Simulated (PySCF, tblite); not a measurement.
# C4H7ClO2: Lewis adducts

What do calculations give for the Lewis adducts of C4H7ClO2 (`C[C@@H](CCl)C(=O)O`)?

Programs: tblite 0.8.0 and PySCF 2.14.0, with routines of our own; each step states its level. All values are computed. Atoms count from 0.

## 1. The starting structure

14 atoms, charge 0, multiplicity 1; geometry from: start built from the parent or by distance geometry.

## 2. Optimising the geometry with GFN2-xTB

What the job is given:

```
{"job": {"kind": "relax", "xc": "GFN2-xTB", "basis": "xTB"}, "charge": 0, "multiplicity": 1}
C      0.116800     1.423600     0.259300
C     -0.119900    -0.070200     0.341900
C     -1.418700    -0.543400    -0.235100
Cl    -2.832900     0.072000     0.681200
C      1.007100    -0.787900    -0.347100
O      0.943100    -1.316000    -1.463700
O      2.161500    -0.776000     0.330800
H     -0.641800     1.988900     0.840800
H      0.063500     1.760300    -0.778100
H      1.073700     1.713200     0.661300
H     -0.078300    -0.396300     1.409100
H     -1.565200    -0.184400    -1.266500
H     -1.517500    -1.626200    -0.238400
H      2.807200    -1.258600    -0.239900
```

Started as:

```console
> OMP_NUM_THREADS=1 python redox_run.py task.json out
```

One launch serves the whole session: the jobs run in the order shown.

Output:

```text
step      E/eV     max force
  0    -675.51491    2.492
  1    -675.56734    3.098
  2    -675.61924    0.526
  3    -675.62514    0.270
  4    -675.63142    0.300
  5    -675.63771    0.357
  6    -675.64154    0.206
  7    -675.64372    0.101
  8    -675.64489    0.106
  9    -675.64557    0.086
 10    -675.64604    0.053
 11    -675.64651    0.065
 12    -675.64707    0.089
 13    -675.64765    0.088
 14    -675.64818    0.063
 15    -675.64864    0.052
 16    -675.64908    0.066
 17    -675.64950    0.060
 18    -675.64985    0.051
 19    -675.65008    0.037
 20    -675.65023    0.037
 21    -675.65035    0.027
 22    -675.65043    0.028
 23    -675.65050    0.020
 24    -675.65056    0.022
 25    -675.65060    0.017
 26    -675.65064    0.016
 27    -675.65067    0.014
 28    -675.65070    0.016
 29    -675.65073    0.014
 30    -675.65078    0.021
 31    -675.65083    0.024
 32    -675.65088    0.019
 33    -675.65093    0.017
 34    -675.65097    0.018
 35    -675.65101    0.018
 36    -675.65105    0.016
 37    -675.65108    0.013
 38    -675.65111    0.010
 39    -675.65112    0.011
 40    -675.65114    0.013
 41    -675.65116    0.013
 42    -675.65117    0.007
```

Along the way: (not every step is listed)

```csv
step,energy from step 0 (eV),largest force (eV/Å)
0,0.0000,2.4922
1,-0.0524,3.0976
2,-0.1043,0.5255
3,-0.1102,0.2703
4,-0.1165,0.2999
5,-0.1228,0.3567
6,-0.1266,0.2065
7,-0.1288,0.1013
8,-0.1300,0.1061
10,-0.1311,0.0534
12,-0.1322,0.0894
14,-0.1333,0.0628
16,-0.1342,0.0665
18,-0.1349,0.0514
20,-0.1353,0.0372
22,-0.1355,0.0279
24,-0.1357,0.0216
26,-0.1357,0.0156
28,-0.1358,0.0159
30,-0.1359,0.0206
32,-0.1360,0.0193
34,-0.1361,0.0181
36,-0.1361,0.0157
37,-0.1362,0.0126
38,-0.1362,0.0105
39,-0.1362,0.0111
40,-0.1362,0.0126
41,-0.1363,0.0132
42,-0.1363,0.0073
```

Distances of close pairs at the start and the end, largest changes first:

```csv
bond,before (Å),after (Å),change (Å)
C4–O5,1.237,1.201,-0.036
C1–C2,1.498,1.524,+0.026
C0–H7,1.110,1.087,-0.024
C1–H10,1.117,1.094,-0.023
C0–C1,1.515,1.532,+0.018
O6–H13,0.988,0.971,-0.017
C2–Cl3,1.794,1.779,-0.015
C1–C4,1.503,1.516,+0.013
```

The next job starts from the end point, and lists it.

## 3. Vibrational analysis with GFN2-xTB

What the job is given:

```
{"job": {"kind": "ir", "xc": "GFN2-xTB", "basis": "xTB"}, "charge": 0, "multiplicity": 1}
C      0.105178     1.407977     0.251265
C     -0.112198    -0.105126     0.355714
C     -1.450967    -0.528288    -0.236269
Cl    -2.796004     0.129826     0.724754
C      1.012261    -0.798421    -0.388919
O      0.929053    -1.295126    -1.478780
O      2.148416    -0.777703     0.313518
H     -0.691421     1.928884     0.775337
H      0.100416     1.718902    -0.791150
H      1.057736     1.680740     0.697246
H     -0.055263    -0.400740     1.407218
H     -1.561379    -0.155012    -1.253860
H     -1.556192    -1.613062    -0.234103
H      2.869008    -1.193797    -0.186303
```

Output:

```text
mode    cm-1     km/mol
  1      32.2      2.34
  2      72.8      2.29
  3     151.4      4.17
  4     204.6      0.05
  5     223.2      0.67
  6     288.3      4.23
  7     329.4      4.21
  8     468.8     10.82
  9     590.6     43.88
 10     615.5     86.18
 11     719.0    111.30
 12     754.7     15.88
 13     837.2     20.68
 14     879.3      7.27
 15     950.7     10.98
 16    1047.2      8.30
 17    1067.8      2.19
 18    1120.1    262.23
 19    1131.1     40.67
 20    1188.2      6.67
 21    1203.0     23.78
 22    1236.8     23.60
 23    1277.4     45.98
 24    1309.7     81.57
 25    1400.7      9.89
 26    1439.1      1.75
 27    1486.5      7.64
 28    1488.9      5.98
 29    1796.1    448.53
 30    2958.5      8.34
 31    2990.7      3.45
 32    2997.6      2.30
 33    3039.9     17.07
 34    3050.7     19.49
 35    3053.8     13.13
 36    3439.1     33.98
ZPE 280.169  H(298)-E 304.093  G(298)-E 193.381 kJ/mol  S 371.33 J/(mol K)
```

Which atoms move in the most intense modes:

```csv
cm⁻¹,km/mol,atoms
591,43.9,"H13 27 %, O5 22 %, C4 16 %, O6 13 %"
616,86.2,H13 58 %
719,111.3,"C4 59 %, H13 15 %"
1120,262.2,"O6 34 %, H13 19 %, C4 15 %"
1131,40.7,"H10 31 %, C1 24 %, C2 12 %"
1277,46.0,"H10 41 %, C1 27 %"
1310,81.6,"H10 36 %, C1 28 %, C4 12 %"
1796,448.5,"C4 63 %, O5 35 %"
```

## 4. Optimising the geometry at PBE0-D3(BJ)/ma-def2-SVP

Settings changed since step 3:

```diff
@@ -1,2 +1,2 @@
-{"job": {"kind": "ir", "xc": "GFN2-xTB", "basis": "xTB"}, "charge": 0, "multiplicity": 1}
+{"job": {"xc": "PBE0", "basis": "ma-def2-SVP", "d3": "d3bj", "grid": 1, "kind": "geom"}, "charge": 0, "multiplicity": 1}
 C      0.105178     1.407977     0.251265
```

Output:

```text
step   0  E = -766.47588238  max force = 0.011022
step   1  E = -766.47700856  max force = 0.001985
step   2  E = -766.47706548  max force = 0.000568
step   3  E = -766.47707906  max force = 0.001231
step   4  E = -766.47709395  max force = 0.000139
optimisation converged
```

It took 56 s on 1 thread of Arm Neoverse V1, shared host; peak memory 0.64 GiB.

Along the way:

```csv
step,energy from step 0 (eV),largest force component (eV/Å)
0,0.0000,0.5668
1,-0.0306,0.1021
2,-0.0322,0.0292
3,-0.0326,0.0633
4,-0.0330,0.0071
```

Close pairs (by a distance rule), those that changed most:

```csv
bond,before (Å),after (Å),change (Å)
C0–H8,1.088,1.101,+0.013
C0–H7,1.087,1.099,+0.012
C0–H9,1.087,1.098,+0.012
C2–Cl3,1.779,1.791,+0.012
C1–H10,1.094,1.104,+0.010
C2–H11,1.090,1.098,+0.008
C2–H12,1.090,1.096,+0.007
C1–C4,1.516,1.512,-0.004
```

The next job starts from the end point, and lists it.

```csv
at the end point,value
point group (found at 0.08 Å tolerance),C1
"rotational constants (GHz, main isotopes)","4.547, 1.127, 0.981"
dipole moment (D),2.17
```

## 5. Harmonic vibrations (C4H7ClO2): PBE0-D3(BJ)/ma-def2-SVP

What the job is given:

```
{"job": {"xc": "PBE0", "basis": "ma-def2-SVP", "d3": "d3bj", "grid": 2, "kind": "hessian"}, "charge": 0, "multiplicity": 1}
C      0.105479     1.416654     0.294834
C     -0.110592    -0.096441     0.345225
C     -1.438534    -0.537276    -0.249238
Cl    -2.820071     0.090221     0.702098
C      1.005625    -0.815169    -0.378532
O      0.877689    -1.458594    -1.389211
O      2.187983    -0.651439     0.227881
H     -0.704518     1.926668     0.834159
H      0.105657     1.778714    -0.745185
H      1.061787     1.692441     0.759211
H     -0.064885    -0.421277     1.399086
H     -1.558201    -0.171494    -1.277415
H     -1.528437    -1.630022    -0.260200
H      2.851467    -1.123090    -0.298161
```

Output:

```text
coarse grid: 12480 points
cycle   1  E = -766.2278560224  dE =  9.112e-01  |g| = 8.661e-01  |ddm| = 5.126e+00
cycle   2  E = -765.9188454933  dE =  3.090e-01  |g| = 1.547e+00  |ddm| = 3.248e+00
cycle   3  E = -766.3640137891  dE = -4.452e-01  |g| = 2.587e-01  |ddm| = 2.232e+00
cycle   4  E = -766.3764330886  dE = -1.242e-02  |g| = 7.368e-02  |ddm| = 5.390e-01
cycle   5  E = -766.3773679657  dE = -9.349e-04  |g| = 1.884e-02  |ddm| = 1.017e-01
cycle   6  E = -766.3774480710  dE = -8.011e-05  |g| = 4.687e-03  |ddm| = 3.545e-02
cycle   7  E = -766.3774530217  dE = -4.951e-06  |g| = 1.075e-03  |ddm| = 9.788e-03
final grid: 116600 points
cycle   8  E = -766.4770426279  dE = -1.849e-05  |g| = 1.145e-02  |ddm| = 5.455e-02
cycle   9  E = -766.4769974456  dE =  4.518e-05  |g| = 1.896e-02  |ddm| = 3.713e-02
cycle  10  E = -766.4770691306  dE = -7.169e-05  |g| = 2.437e-03  |ddm| = 2.382e-02
cycle  11  E = -766.4770703019  dE = -1.171e-06  |g| = 3.803e-04  |ddm| = 3.387e-03
cycle  12  E = -766.4770703296  dE = -2.775e-08  |g| = 9.882e-05  |ddm| = 9.527e-04
cycle  13  E = -766.4770703317  dE = -2.067e-09  |g| = 3.136e-05  |ddm| = 2.137e-04
cycle  14  E = -766.4770703319  dE = -2.324e-10  |g| = 4.819e-06  |ddm| = 8.506e-05
cycle  15  E = -766.4770703319  dE = -5.684e-12  |g| = 1.750e-06  |ddm| = 1.290e-05
converged SCF energy = -766.4770703319

mode    cm-1
  1      42.5
  2      94.9
  3     174.1
  4     219.5
  5     250.4
  6     313.6
  7     347.1
  8     487.8
  9     602.3
 10     631.1
 11     765.1
 12     784.4
 13     831.6
 14     880.8
 15     943.3
 16    1063.7
 17    1088.5
 18    1152.6
 19    1179.3
 20    1234.9
 21    1256.2
 22    1304.7
 23    1347.6
 24    1383.8
 25    1420.3
 26    1455.9
 27    1474.0
 28    1482.6
 29    1865.7
 30    3066.2
 31    3080.0
 32    3126.2
 33    3164.9
 34    3185.1
 35    3201.4
 36    3808.5
ZPE 291.354  H(298)-E 314.496  G(298)-E 205.566 kJ/mol  S 365.35 J/(mol K)
```

Run time: 11 min. Hardware: 1 thread of Arm Neoverse V1, shared host; peak memory 2.4 GiB.

Zero-point energy 291.35 kJ/mol (xTB gave 280.17).

## 6. Single point (C₄H₇ClO₂): wB97X-D3(BJ)/ma-def2-SVP

Geometry: PBE0-D3(BJ)/ma-def2-SVP.

Settings changed since step 5:

```diff
@@ -1,2 +1,2 @@
-{"job": {"xc": "PBE0", "basis": "ma-def2-SVP", "d3": "d3bj", "grid": 2, "kind": "hessian"}, "charge": 0, "multiplicity": 1}
+{"job": {"kind": "sp", "xc": "wB97X", "basis": "ma-def2-SVP", "d3": "d3bj", "grid": 2}, "charge": 0, "multiplicity": 1}
 C      0.105479     1.416654     0.294834
```

Output:

```text
coarse grid: 12480 points
cycle   1  E = -766.7910375461  dE =  1.170e+00  |g| = 9.321e-01  |ddm| = 4.875e+00
cycle   2  E = -766.7338126379  dE =  5.722e-02  |g| = 1.164e+00  |ddm| = 2.656e+00
cycle   3  E = -766.9751951771  dE = -2.414e-01  |g| = 1.225e-01  |ddm| = 1.411e+00
cycle   4  E = -766.9776050361  dE = -2.410e-03  |g| = 6.231e-02  |ddm| = 3.093e-01
cycle   5  E = -766.9783697408  dE = -7.647e-04  |g| = 9.986e-03  |ddm| = 9.658e-02
cycle   6  E = -766.9784000384  dE = -3.030e-05  |g| = 3.540e-03  |ddm| = 3.210e-02
cycle   7  E = -766.9784042014  dE = -4.163e-06  |g| = 1.154e-03  |ddm| = 1.219e-02
final grid: 116600 points
cycle   8  E = -767.0796934784  dE = -2.562e-05  |g| = 6.500e-03  |ddm| = 4.486e-02
cycle   9  E = -767.0796928726  dE =  6.058e-07  |g| = 7.103e-03  |ddm| = 1.479e-02
cycle  10  E = -767.0797015693  dE = -8.697e-06  |g| = 6.858e-04  |ddm| = 6.782e-03
cycle  11  E = -767.0797016546  dE = -8.528e-08  |g| = 2.938e-04  |ddm| = 1.056e-03
cycle  12  E = -767.0797016717  dE = -1.713e-08  |g| = 8.709e-05  |ddm| = 6.094e-04
cycle  13  E = -767.0797016738  dE = -2.093e-09  |g| = 1.837e-05  |ddm| = 1.826e-04
converged SCF energy = -767.0797016738
```

It took 9.4 s on 1 thread of Arm Neoverse V1, shared host; peak memory 0.89 GiB.

## 7. Single point (C4H7ClO2): wB97X-D3(BJ)/ma-def2-SVP in chloroform

Geometry: PBE0-D3(BJ)/ma-def2-SVP.

Settings changed since step 6:

```diff
@@ -1,2 +1,2 @@
-{"job": {"kind": "sp", "xc": "wB97X", "basis": "ma-def2-SVP", "d3": "d3bj", "grid": 2}, "charge": 0, "multiplicity": 1}
+{"job": {"kind": "sp", "xc": "wB97X", "basis": "ma-def2-SVP", "d3": "d3bj", "grid": 2, "solvent": "chloroform"}, "charge": 0, "multiplicity": 1}
 C      0.105479     1.416654     0.294834
```

Output:

```text
final grid: 116600 points
cycle   1  E = -767.0888504463  dE = -5.406e-04  |g| = 2.127e-02  |ddm| = 2.857e-01
cycle   2  E = -767.0888601619  dE = -9.716e-06  |g| = 2.335e-02  |ddm| = 6.466e-02
cycle   3  E = -767.0889604263  dE = -1.003e-04  |g| = 3.126e-03  |ddm| = 2.441e-02
cycle   4  E = -767.0889639224  dE = -3.496e-06  |g| = 1.408e-03  |ddm| = 1.416e-02
cycle   5  E = -767.0889645483  dE = -6.259e-07  |g| = 3.998e-04  |ddm| = 3.978e-03
cycle   6  E = -767.0889645974  dE = -4.906e-08  |g| = 9.441e-05  |ddm| = 1.072e-03
cycle   7  E = -767.0889646017  dE = -4.313e-09  |g| = 4.347e-05  |ddm| = 4.349e-04
converged SCF energy = -767.0889646017
```

It took 8.4 s on 1 thread of Arm Neoverse V1, shared host; peak memory 0.98 GiB.

## 8. Single point (H−): wB97X-D3(BJ)/aug-cc-pVQZ in chloroform

Geometry: atom.

What the job is given:

```
{"job": {"kind": "sp", "xc": "wB97X", "basis": "aug-cc-pVQZ", "d3": "d3bj", "grid": 2, "solvent": "chloroform"}, "charge": -1, "multiplicity": 1}
H      0.000000     0.000000     0.000000
```

Output:

```text
final grid: 5376 points
cycle   1  E = -0.6335139219  dE = -1.696e-02  |g| = 5.288e-02  |ddm| = 4.700e-01
cycle   2  E = -0.6361224123  dE = -2.608e-03  |g| = 1.940e-02  |ddm| = 2.165e-01
cycle   3  E = -0.6366899284  dE = -5.675e-04  |g| = 2.216e-03  |ddm| = 1.340e-01
cycle   4  E = -0.6366997325  dE = -9.804e-06  |g| = 4.967e-05  |ddm| = 1.993e-02
cycle   5  E = -0.6366997359  dE = -3.365e-09  |g| = 5.555e-06  |ddm| = 4.496e-04
converged SCF energy = -0.6366997359
```

Run time: 0.06 s. Hardware: 1 thread of Arm Neoverse V1, shared host.

## 9. Optimising the geometry with GFN2-xTB

This step treats C₅H₁₀ClO₂−, `C[C@@H](CCl)[C@](C)([O-])O`.

What the job is given:

```
{"job": {"kind": "relax", "xc": "GFN2-xTB", "basis": "xTB"}, "charge": -1, "multiplicity": 1}
C      0.121700     1.410500     0.289600
C     -0.121300    -0.087800     0.322200
C     -1.421100    -0.544900    -0.246000
Cl    -2.822600     0.104800     0.681500
C      1.002400    -0.819000    -0.367200
O      0.866700    -1.460300    -1.398000
O      2.188400    -0.645600     0.216900
H     -0.693100     1.935700     0.839200
H      0.114700     1.771900    -0.746400
H      1.052400     1.689800     0.764500
H     -0.071800    -0.425200     1.392200
H     -1.566700    -0.178200    -1.277500
H     -1.539600    -1.627700    -0.243600
H      2.858900    -1.125000    -0.307000
C      1.676100     0.178500    -1.345700
H      2.757400    -0.081800    -1.428600
H      1.209800     0.108100    -2.347400
H      1.586800     1.192500    -0.972900
```

Output:

```text
step      E/eV     max force
  0    -773.40372   15.906
  1    -777.70940    6.262
  2    -778.91190    3.214
  3    -779.49929    1.680
  4    -779.81617    2.018
  5    -780.10776    1.722
  6    -780.28287    0.853
  7    -780.34252    0.630
  8    -780.38023    0.660
  9    -780.41743    0.640
 10    -780.44820    0.421
 11    -780.47746    0.497
 12    -780.51039    0.452
 13    -780.54241    0.523
 14    -780.56820    0.460
 15    -780.58916    0.399
 16    -780.60307    0.287
 17    -780.61339    0.265
 18    -780.62458    0.310
 19    -780.63524    0.320
 20    -780.64625    0.347
 21    -780.65689    0.352
 22    -780.66496    0.473
 23    -780.65982    0.929
 24    -780.67950    0.308
 25    -780.68532    0.183
 26    -780.69869    0.245
 27    -780.70344    0.276
 28    -780.71216    0.276
 29    -780.71837    0.240
 30    -780.72619    0.225
 31    -780.73432    0.255
 32    -780.74155    0.382
 33    -780.75080    0.275
 34    -780.75921    0.203
 35    -780.76619    0.161
 36    -780.77152    0.174
 37    -780.77672    0.188
 38    -780.78026    0.193
 39    -780.78206    0.243
 40    -780.78399    0.125
 41    -780.78542    0.117
 42    -780.78766    0.084
 43    -780.78862    0.083
 44    -780.79004    0.071
 45    -780.79107    0.073
 46    -780.79240    0.084
 47    -780.79388    0.102
 48    -780.79562    0.109
 49    -780.79741    0.095
 50    -780.79912    0.117
 51    -780.80064    0.107
 52    -780.80194    0.096
 53    -780.80313    0.103
 54    -780.80426    0.100
 55    -780.80541    0.100
 56    -780.80641    0.066
 57    -780.80696    0.077
 58    -780.80746    0.060
 59    -780.80795    0.050
 60    -780.80852    0.055
 61    -780.80912    0.055
 62    -780.80966    0.063
 63    -780.81010    0.048
 64    -780.81047    0.042
 65    -780.81079    0.038
 66    -780.81112    0.033
 67    -780.81148    0.044
 68    -780.81191    0.067
 69    -780.81238    0.068
 70    -780.81286    0.040
 71    -780.81330    0.036
 72    -780.81373    0.048
 73    -780.81416    0.066
 74    -780.81461    0.058
 75    -780.81504    0.074
 76    -780.81541    0.073
 77    -780.81573    0.065
 78    -780.81603    0.056
 79    -780.81632    0.036
 80    -780.81657    0.038
 81    -780.81681    0.038
 82    -780.81705    0.049
 83    -780.81733    0.047
 84    -780.81761    0.042
 85    -780.81786    0.044
 86    -780.81806    0.037
 87    -780.81823    0.027
 88    -780.81841    0.033
 89    -780.81856    0.027
 90    -780.81863    0.016
 91    -780.81867    0.015
 92    -780.81871    0.015
 93    -780.81876    0.019
 94    -780.81882    0.015
 95    -780.81886    0.015
 96    -780.81888    0.014
 97    -780.81890    0.016
 98    -780.81892    0.015
 99    -780.81894    0.015
100    -780.81896    0.010
101    -780.81897    0.011
102    -780.81900    0.012
103    -780.81904    0.016
104    -780.81911    0.018
105    -780.81919    0.020
106    -780.81925    0.016
107    -780.81930    0.015
108    -780.81933    0.014
109    -780.81936    0.014
110    -780.81939    0.012
111    -780.81943    0.009
```

The steps of the relaxation: (not every step is listed)

```csv
step,energy from step 0 (eV),largest force (eV/Å)
0,0.0000,15.9055
1,-4.3057,6.2620
2,-5.5082,3.2143
3,-6.0956,1.6799
4,-6.4125,2.0185
5,-6.7040,1.7220
6,-6.8791,0.8528
7,-6.9388,0.6301
8,-6.9765,0.6596
17,-7.2097,0.2650
26,-7.2950,0.2451
35,-7.3625,0.1614
44,-7.3863,0.0706
53,-7.3994,0.1029
62,-7.4059,0.0631
71,-7.4096,0.0358
80,-7.4128,0.0377
89,-7.4148,0.0267
98,-7.4152,0.0151
106,-7.4155,0.0160
107,-7.4156,0.0152
108,-7.4156,0.0145
109,-7.4156,0.0143
110,-7.4157,0.0124
111,-7.4157,0.0091
```

Distances of close pairs at the start and the end, largest changes first:

```csv
bond,before (Å),after (Å),change (Å)
C4–O6,1.333,1.492,+0.159
C1–C4,1.508,1.620,+0.112
C4–O5,1.222,1.282,+0.060
C14–H15,1.115,1.088,-0.028
C1–H10,1.123,1.096,-0.027
C0–H7,1.114,1.093,-0.022
C14–H16,1.107,1.088,-0.019
C2–H11,1.104,1.090,-0.014
```

The end geometry stands in the next job.

## 10. Vibrational analysis with GFN2-xTB

What the job is given:

```
{"job": {"kind": "ir", "xc": "GFN2-xTB", "basis": "xTB"}, "charge": -1, "multiplicity": 1}
C      0.057574     1.461972     0.541413
C     -0.047165    -0.032851     0.285960
C     -1.273851    -0.416260    -0.486818
Cl    -2.797338    -0.180869     0.436048
C      1.211456    -0.689454    -0.494531
O      1.038382    -1.938133    -0.725726
O      2.346056    -0.438805     0.442125
H     -0.721088     1.789342     1.234836
H     -0.052910     2.024631    -0.384643
H      1.029308     1.683279     0.975987
H     -0.057806    -0.559905     1.246720
H     -1.398532     0.181246    -1.390326
H     -1.220783    -1.477632    -0.733500
H      2.582078    -1.328196     0.725640
C      1.556977     0.188622    -1.737923
H      2.361604    -0.310812    -2.272933
H      0.695187     0.261751    -2.397692
H      1.890003     1.178341    -1.439093
```

Output:

```text
mode    cm-1     km/mol
  1      64.3      0.73
  2      89.2      5.33
  3     152.2      3.89
  4     177.7      0.93
  5     201.8      2.51
  6     238.2     24.13
  7     242.1     37.05
  8     290.4      8.49
  9     297.1     12.21
 10     350.1      0.64
 11     421.5      4.40
 12     457.7     24.67
 13     524.3     13.66
 14     536.1     12.08
 15     662.6     66.03
 16     720.4     96.67
 17     761.3    225.73
 18     871.5      4.37
 19     891.5    134.39
 20     930.9     33.38
 21    1013.8     46.83
 22    1041.2    178.40
 23    1068.3     21.26
 24    1085.8     87.18
 25    1113.9     42.43
 26    1155.9      4.92
 27    1186.1      0.34
 28    1215.0     26.97
 29    1257.0     44.77
 30    1337.1     41.02
 31    1344.3     19.75
 32    1384.7    381.97
 33    1394.1      1.44
 34    1431.6      5.00
 35    1485.3      6.73
 36    1501.3      1.75
 37    1509.9      0.27
 38    1519.4      2.23
 39    2930.1     32.16
 40    2954.4     93.45
 41    2973.9     15.99
 42    2979.5      5.65
 43    3005.5     14.82
 44    3009.3    127.41
 45    3021.1     74.91
 46    3025.2     50.79
 47    3037.0     35.05
 48    3570.2      6.72
ZPE 373.428  H(298)-E 402.468  G(298)-E 282.395 kJ/mol  S 402.73 J/(mol K)
```

The strongest bands and the atoms that carry them (share of the mass-weighted mode):

```csv
cm⁻¹,km/mol,atoms
720,96.7,"C1 30 %, C14 17 %, C2 12 %"
761,225.7,"C4 44 %, O6 19 %, H16 13 %"
892,134.4,"C4 29 %, H17 17 %, C14 17 %"
1041,178.4,"H15 25 %, H16 19 %, C4 18 %, C14 15 %"
1086,87.2,"C4 19 %, H7 16 %, C1 11 %"
1385,382.0,"C4 52 %, O5 24 %"
2954,93.5,H7 90 %
3009,127.4,"H16 55 %, H8 34 %"
```

## 11. Geometry optimisation at PBE0-D3(BJ)/ma-def2-SVP

This step treats C₅H₁₀ClO₂−, `C[C@@H](CCl)[C@](C)([O-])O`.

Settings changed since step 10:

```diff
@@ -1,2 +1,2 @@
-{"job": {"kind": "ir", "xc": "GFN2-xTB", "basis": "xTB"}, "charge": -1, "multiplicity": 1}
+{"job": {"xc": "PBE0", "basis": "ma-def2-SVP", "d3": "d3bj", "grid": 1, "kind": "geom"}, "charge": -1, "multiplicity": 1}
 C      0.057574     1.461972     0.541413
```

Output:

```text
step   0  E = -806.32719527  max force = 0.019805
step   1  E = -806.33008810  max force = 0.003453
step   2  E = -806.33016768  max force = 0.000826
step   3  E = -806.33017886  max force = 0.000292
optimisation converged
```

Run time: 77 s. Hardware: 1 thread of Arm Neoverse V1, shared host; peak memory 0.94 GiB.

Step by step:

```csv
step,energy from step 0 (eV),largest force component (eV/Å)
0,0.0000,1.0184
1,-0.0787,0.1776
2,-0.0809,0.0425
3,-0.0812,0.0150
```

Distances of close pairs at the start and the end, largest changes first:

```csv
bond,before (Å),after (Å),change (Å)
C2–Cl3,1.797,1.833,+0.036
C1–C4,1.620,1.588,-0.032
C4–O5,1.282,1.307,+0.026
C14–H17,1.086,1.103,+0.017
C14–H16,1.088,1.103,+0.015
C0–H8,1.089,1.104,+0.014
C4–C14,1.561,1.548,-0.013
C0–H9,1.087,1.100,+0.013
```

The next job starts from the end point, and lists it.

```csv
at the end point,value
point group (found at 0.08 Å tolerance),C1
"rotational constants (GHz, main isotopes)","3.008, 0.919, 0.844"
```

(Part 1 of 2 ends here.)
